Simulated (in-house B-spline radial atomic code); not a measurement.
# Ra²⁺: ionisation energy by several methods

Aim: the ionisation energy of Ra²⁺ by several methods, each as the difference of two self-consistent energies (Ra²⁺ and the next ion, [Xe] 4f14 5d10 6s2 6p5).

Program: in-house B-spline radial atomic code version 1. Level of theory: non-relativistic, several functionals, spin-polarised, exact exchange averaged over the configuration; spherical all-electron atom at the radial basis limit. These are calculated values, not measurements, unless marked.

## 1. The atom as given

| Item | Value |
| --- | --- |
| element | radium (Z = 88) |
| charge | +2 |
| electrons | 86 |
| configuration | [Xe] 4f14 5d10 6s2 6p6 |
| nucleus | point |

Outer shells as boxes (Hund's rule):

[Xe] 4f14 5d10 6s2 6p6
```
[Xe] core
4f [↑↓][↑↓][↑↓][↑↓][↑↓][↑↓][↑↓]
5d [↑↓][↑↓][↑↓][↑↓][↑↓]
6s [↑↓]
6p [↑↓][↑↓][↑↓]
```

Where spins are not typed, each open shell is filled with up spins first.

## 2. B97-1, a global hybrid

Input settings:

```ini
Z = 88
electrons = 86.0
configuration = [Xe] 4f14 5d10 6s2 6p6
hamiltonian = nr
method = b97_1
spin_polarised = True
exact_exchange = averaged over the configuration
```

Started as:

```console
> python run_scf.py task.json out
```

One command runs all members of the session, one after another, from task.json.

Results of the run (chosen fields of its result record, rounded):

```text
status: converged
scf [iteration, energy, orbital gradient]:
  - [1, -23093.1097345, 1.16]
  - [2, -23095.5653012, 0.347]
  - [3, -23098.0877917, 0.0416]
  - [4, -23098.1238402, 0.0134]
  - [5, -23098.1268581, 0.00292]
  - [6, -23098.1271304, 0.00104]
  - [7, -23098.1271612, 0.00029]
  - [8, -23098.127162, 1.59e-05]
  - [9, -23098.127162, 4.76e-07]
energy [hartree]: {"total": -23098.127162, "kinetic": 23092.7966687, "nuclear": -54795.4185495, "coulomb": 9009.9473962, "exact_exchange": -84.2387041647, "xc": -321.213973166}
orbitals [hartree, bohr; up spins, the down spins are equal]:
  - ["name", "occ", "eps", "<r>", "<r^2>", "<1/r>", "r_max", "density_at_nucleus", "spin_orbit_zeta"]
  - ["1s up", 1.0, -3370.1656, 0.01719, 0.00039475, 87.442, 0.011413, 214230.0, "-"]
  - ["2s up", 1.0, -579.98803, 0.07207, 0.006084, 20.693, 0.061822, 23960.0, "-"]
  - ["2p up", 3.0, -560.01148, 0.060822, 0.0044749, 20.73, 0.047884, "-", 55.918]
  - ["3s up", 1.0, -144.21828, 0.18011, 0.036939, 8.1117, 0.16761, 5492.0, "-"]
  - ["3p up", 3.0, -134.55451, 0.17106, 0.033801, 8.0711, 0.15723, "-", 12.488]
  - ["3d up", 5.0, -116.57283, 0.14856, 0.02571, 8.0141, 0.12282, "-", 2.0601]
  - ["4s up", 1.0, -35.556559, 0.38779, 0.16912, 3.6355, 0.36797, 1437.4, "-"]
  - ["4p up", 3.0, -31.17398, 0.38835, 0.17082, 3.5553, 0.36529, "-", 3.1352]
  - ["4d up", 5.0, -23.048307, 0.38713, 0.17222, 3.3957, 0.35387, "-", 0.46642]
  - ["5s up", 1.0, -7.8004245, 0.82062, 0.75145, 1.6378, 0.77234, 340.43, "-"]
  - ["5p up", 3.0, -6.1615367, 0.86251, 0.83397, 1.5447, 0.80124, "-", 0.68482]
  - ["4f up", 7.0, -11.862683, 0.38035, 0.16986, 3.1323, 0.30414, "-", 0.09083]
  - ["5d up", 5.0, -3.3419429, 0.9841, 1.1003, 1.3313, 0.87814, "-", 0.080493]
  - ["6s up", 1.0, -1.5297264, 1.8766, 3.925, 0.68149, 1.7095, 60.097, "-"]
  - ["6p up", 3.0, -1.0824352, 2.1164, 5.0163, 0.6001, 1.8913, "-", 0.10224]
sum_r [bohr^k]: {"-1": 622.6752, "1": 48.82643, "2": 61.49522}
density_at_nucleus [bohr^-3]: 491047.1
spin_density_at_nucleus [bohr^-3]: 0.0
mass_velocity [hartree]: -5141.232
darwin [hartree]: 3614.567
radius_at_0.001 [bohr]: 3.996
radius_enclosing_fraction [bohr]: {"0.5": 0.3507, "0.9": 1.378, "0.99": 2.921}
slater [hartree]:
  F0(6s up,6s up): 0.47926
  F0(6s up,6s down): 0.47926
  F0(6s up,6p up): 0.44925
  G1(6s up,6p up): 0.30792
  F0(6s up,6p down): 0.44925
  F0(6s down,6s down): 0.47926
  F0(6s down,6p up): 0.44925
  F0(6s down,6p down): 0.44925
  G1(6s down,6p down): 0.30792
  F0(6p up,6p up): 0.42531
  F2(6p up,6p up): 0.23412
  F0(6p up,6p down): 0.42531
  F2(6p up,6p down): 0.23412
  F0(6p down,6p down): 0.42531
  F2(6p down,6p down): 0.23412
ionisation_energy [hartree]: 1.21791063
```

Wall time 0.5 s (1 thread, shared host).

The run also solves the next ion with the same method; the record keeps the difference, ionisation_energy. radius_at_0.001 is where the density falls to 0.001 electrons per bohr³.

Radial density 4πr²n(r) and radial functions P(r) = rR(r):

| r (bohr) | 4πr²n | 6s down | 6p down |
| --- | --- | --- | --- |
| 0.00166 | 12.70 | 0.0393 | 0.0016 |
| 0.00259 | 26.25 | 0.0562 | 0.0038 |
| 0.00403 | 49.37 | 0.0761 | 0.0086 |
| 0.00626 | 80.81 | 0.0940 | 0.0188 |
| 0.00975 | 108.3 | 0.0976 | 0.0389 |
| 0.0152 | 112.3 | 0.0657 | 0.0734 |
| 0.0236 | 105.8 | -0.0189 | 0.1172 |
| 0.0367 | 137.0 | -0.1293 | 0.1389 |
| 0.0572 | 161.0 | -0.1428 | 0.0690 |
| 0.0890 | 136.9 | 0.0572 | -0.1106 |
| 0.138 | 155.4 | 0.2257 | -0.1842 |
| 0.215 | 101.4 | -0.0774 | 0.0971 |
| 0.335 | 112.3 | -0.2963 | 0.2571 |
| 0.522 | 48.06 | 0.2802 | -0.2211 |
| 0.812 | 31.17 | 0.3251 | -0.3451 |
| 1.26 | 11.85 | -0.5911 | 0.4087 |
| 1.97 | 5.878 | -0.8262 | 0.8136 |
| 3.06 | 1.299 | -0.3104 | 0.4287 |
| 4.76 | 0.03648 | -0.0333 | 0.0756 |
| 7.41 | 5.415e-05 | -0.0006 | 0.0030 |

On the record's full grid the radial density has clear maxima near r = 0.012, 0.057, 0.14, 0.34 bohr.

X-ray form factor of the spherical density:

| sinθ/λ (1/Å) | f (electrons) |
| --- | --- |
| 0 | 86.000 |
| 0.1 | 81.903 |
| 0.2 | 73.322 |
| 0.3 | 65.148 |
| 0.4 | 58.391 |
| 0.6 | 47.312 |
| 0.8 | 38.944 |
| 1 | 32.742 |
| 1.4 | 23.494 |
| 1.8 | 17.549 |
| 2.5 | 12.839 |
| 4 | 7.117 |
| 6 | 4.173 |

## 3. TPSSh, a global hybrid

Settings: those of step 2 with these lines changed.

```diff
@@ -4,3 +4,3 @@
 hamiltonian = nr
-method = b97_1
+method = tpssh
 spin_polarised = True
```

Main fields:

```text
status: converged
iterations: 8
energy [hartree]: {"total": -23097.4209378, "kinetic": 23092.5470546, "nuclear": -54793.5175717, "coulomb": 9008.2722119, "exact_exchange": -40.1121167219, "xc": -364.610515898}
orbitals [hartree, bohr; up spins, the down spins are equal]:
  - ["name", "occ", "eps", "<r>"]
  - ["1s up", 1.0, -3369.3417, 0.017186]
  - ["2s up", 1.0, -579.05953, 0.072058]
  - ["2p up", 3.0, -559.05966, 0.060817]
  - ["3s up", 1.0, -143.73392, 0.18005]
  - ["3p up", 3.0, -134.07984, 0.17103]
  - ["3d up", 5.0, -116.13289, 0.14856]
  - ["4s up", 1.0, -35.364209, 0.38758]
  - ["4p up", 3.0, -30.981005, 0.38824]
  - ["4d up", 5.0, -22.864447, 0.3872]
  - ["5s up", 1.0, -7.7149462, 0.82112]
  - ["5p up", 3.0, -6.0888522, 0.86284]
  - ["4f up", 7.0, -11.721369, 0.38054]
  - ["5d up", 5.0, -3.2982196, 0.98414]
  - ["6s up", 1.0, -1.5006654, 1.8799]
  - ["6p up", 3.0, -1.0660819, 2.117]
sum_r [bohr^k]: {"-1": 622.6536, "1": 48.84184, "2": 61.52524}
ionisation_energy [hartree]: 1.22242177
```

Wall time 0.69 s (1 thread, shared host).

Meta-GGA runs start from a PBE run whose iterations are not counted.

## 4. M06-2X, a global hybrid

Settings: those of step 3 with these lines changed.

```diff
@@ -4,3 +4,3 @@
 hamiltonian = nr
-method = tpssh
+method = m062x
 spin_polarised = True
```

Main fields:

```text
status: converged
iterations: 9
energy [hartree]: {"total": -23100.3890476, "kinetic": 23095.2828234, "nuclear": -54800.2220872, "coulomb": 9012.32477402, "exact_exchange": -216.615008324, "xc": -191.159549604}
orbitals [hartree, bohr; up spins, the down spins are equal]:
  - ["name", "occ", "eps", "<r>"]
  - ["1s up", 1.0, -3376.8525, 0.017195]
  - ["2s up", 1.0, -582.40888, 0.072098]
  - ["2p up", 3.0, -562.65667, 0.060813]
  - ["3s up", 1.0, -145.43444, 0.1803]
  - ["3p up", 3.0, -135.78731, 0.17114]
  - ["3d up", 5.0, -117.66603, 0.14859]
  - ["4s up", 1.0, -36.144191, 0.38857]
  - ["4p up", 3.0, -31.771715, 0.38873]
  - ["4d up", 5.0, -23.595716, 0.38707]
  - ["5s up", 1.0, -8.0611919, 0.82025]
  - ["5p up", 3.0, -6.3875858, 0.86237]
  - ["4f up", 7.0, -12.261419, 0.38017]
  - ["5d up", 5.0, -3.4723516, 0.98542]
  - ["6s up", 1.0, -1.6428725, 1.8712]
  - ["6p up", 3.0, -1.1514519, 2.1074]
sum_r [bohr^k]: {"-1": 622.7298, "1": 48.77514, "2": 61.25266}
ionisation_energy [hartree]: 1.22812483
```

It took 0.69 s on 1 thread, shared host.

## 5. r2SCAN0, a global hybrid

Settings: those of step 4 with these lines changed.

```diff
@@ -4,3 +4,3 @@
 hamiltonian = nr
-method = m062x
+method = r2scan0
 spin_polarised = True
```

Main fields:

```text
status: converged
iterations: 8
energy [hartree]: {"total": -23098.5476339, "kinetic": 23093.6878429, "nuclear": -54794.9983744, "coulomb": 9008.65631251, "exact_exchange": -100.293948711, "xc": -305.599466183}
orbitals [hartree, bohr; up spins, the down spins are equal]:
  - ["name", "occ", "eps", "<r>"]
  - ["1s up", 1.0, -3373.9031, 0.017191]
  - ["2s up", 1.0, -581.68437, 0.072064]
  - ["2p up", 3.0, -561.457, 0.060831]
  - ["3s up", 1.0, -145.02296, 0.17999]
  - ["3p up", 3.0, -135.25209, 0.171]
  - ["3d up", 5.0, -117.08607, 0.14861]
  - ["4s up", 1.0, -36.046401, 0.38704]
  - ["4p up", 3.0, -31.585429, 0.38779]
  - ["4d up", 5.0, -23.325676, 0.38693]
  - ["5s up", 1.0, -7.9600628, 0.82121]
  - ["5p up", 3.0, -6.2854391, 0.86308]
  - ["4f up", 7.0, -11.990567, 0.38048]
  - ["5d up", 5.0, -3.4007248, 0.98463]
  - ["6s up", 1.0, -1.5648552, 1.8843]
  - ["6p up", 3.0, -1.1032603, 2.1168]
sum_r [bohr^k]: {"-1": 622.6704, "1": 48.84905, "2": 61.55698}
ionisation_energy [hartree]: 1.22934141
```

It took 0.64 s on 1 thread, shared host.

## 6. CAM-B3LYP, a range-separated hybrid

Settings: those of step 5 with these lines changed.

```diff
@@ -4,3 +4,3 @@
 hamiltonian = nr
-method = r2scan0
+method = camb3lyp
 spin_polarised = True
```

Main fields:

```text
status: converged
iterations: 10
energy [hartree]: {"total": -23099.1371445, "kinetic": 23094.6232688, "nuclear": -54796.5850169, "coulomb": 9009.28184662, "exact_exchange": -83.4311667982, "xc": -323.02607621}
orbitals [hartree, bohr; up spins, the down spins are equal]:
  - ["name", "occ", "eps", "<r>"]
  - ["1s up", 1.0, -3370.1511, 0.017189]
  - ["2s up", 1.0, -579.90232, 0.072067]
  - ["2p up", 3.0, -559.97761, 0.060815]
  - ["3s up", 1.0, -144.19585, 0.1801]
  - ["3p up", 3.0, -134.55057, 0.17104]
  - ["3d up", 5.0, -116.57558, 0.14855]
  - ["4s up", 1.0, -35.601718, 0.38774]
  - ["4p up", 3.0, -31.224016, 0.38831]
  - ["4d up", 5.0, -23.099437, 0.38714]
  - ["5s up", 1.0, -7.8629903, 0.82066]
  - ["5p up", 3.0, -6.2277465, 0.86276]
  - ["4f up", 7.0, -11.917875, 0.38045]
  - ["5d up", 5.0, -3.4094223, 0.98486]
  - ["6s up", 1.0, -1.6083626, 1.881]
  - ["6p up", 3.0, -1.1436375, 2.1189]
sum_r [bohr^k]: {"-1": 622.6885, "1": 48.86018, "2": 61.68663}
ionisation_energy [hartree]: 1.22006913
```

Wall time 3.5 s (1 thread, shared host).

## 7. Results

| method | rung | total energy (hartree) | ΔSCF (eV) | −ε highest (eV) | ΔSCF less tabulated (eV) |
| --- | --- | --- | --- | --- | --- |
| B97-1 | global hybrid | -23098.1272 | 33.141 | 29.455 (6p up) | +2.141 |
| TPSSh | global hybrid | -23097.4209 | 33.264 | 29.010 (6p up) | +2.264 |
| M06-2X | global hybrid | -23100.3890 | 33.419 | 31.333 (6p up) | +2.419 |
| r2SCAN0 | global hybrid | -23098.5476 | 33.452 | 30.021 (6p up) | +2.452 |
| CAM-B3LYP | range-separated hybrid | -23099.1371 | 33.200 | 31.120 (6p up) | +2.200 |

**Reading.** The tabulated ionisation energy is 31 ± 1.6 eV (tabulated theoretical; NIST Atomic Spectra Database). B97-1 comes nearest (+2.141 eV) and r2SCAN0 is farthest (+2.452 eV, 7.9 %). All methods miss on the same side by much the same amount, which points to something that they share. These runs lack relativity altogether, which can outweigh the gaps between the methods, so the nearest may be so by luck. These runs leave out relativity, which matters at this nuclear charge. Open shells are averaged (over orientations, and over spins where the run is restricted), while tables refer to the lowest levels.

Cost against accuracy (CPU time on one thread of a shared host; * marks runs that also wrote radial tables):

| method | CPU time | miss (eV) |
| --- | --- | --- |
| B97-1* | 0.5 s | +2.141 |
| r2SCAN0 | 0.64 s | +2.452 |
| TPSSh* | 0.69 s | +2.264 |
| M06-2X* | 0.69 s | +2.419 |
| CAM-B3LYP | 3.5 s | +2.200 |
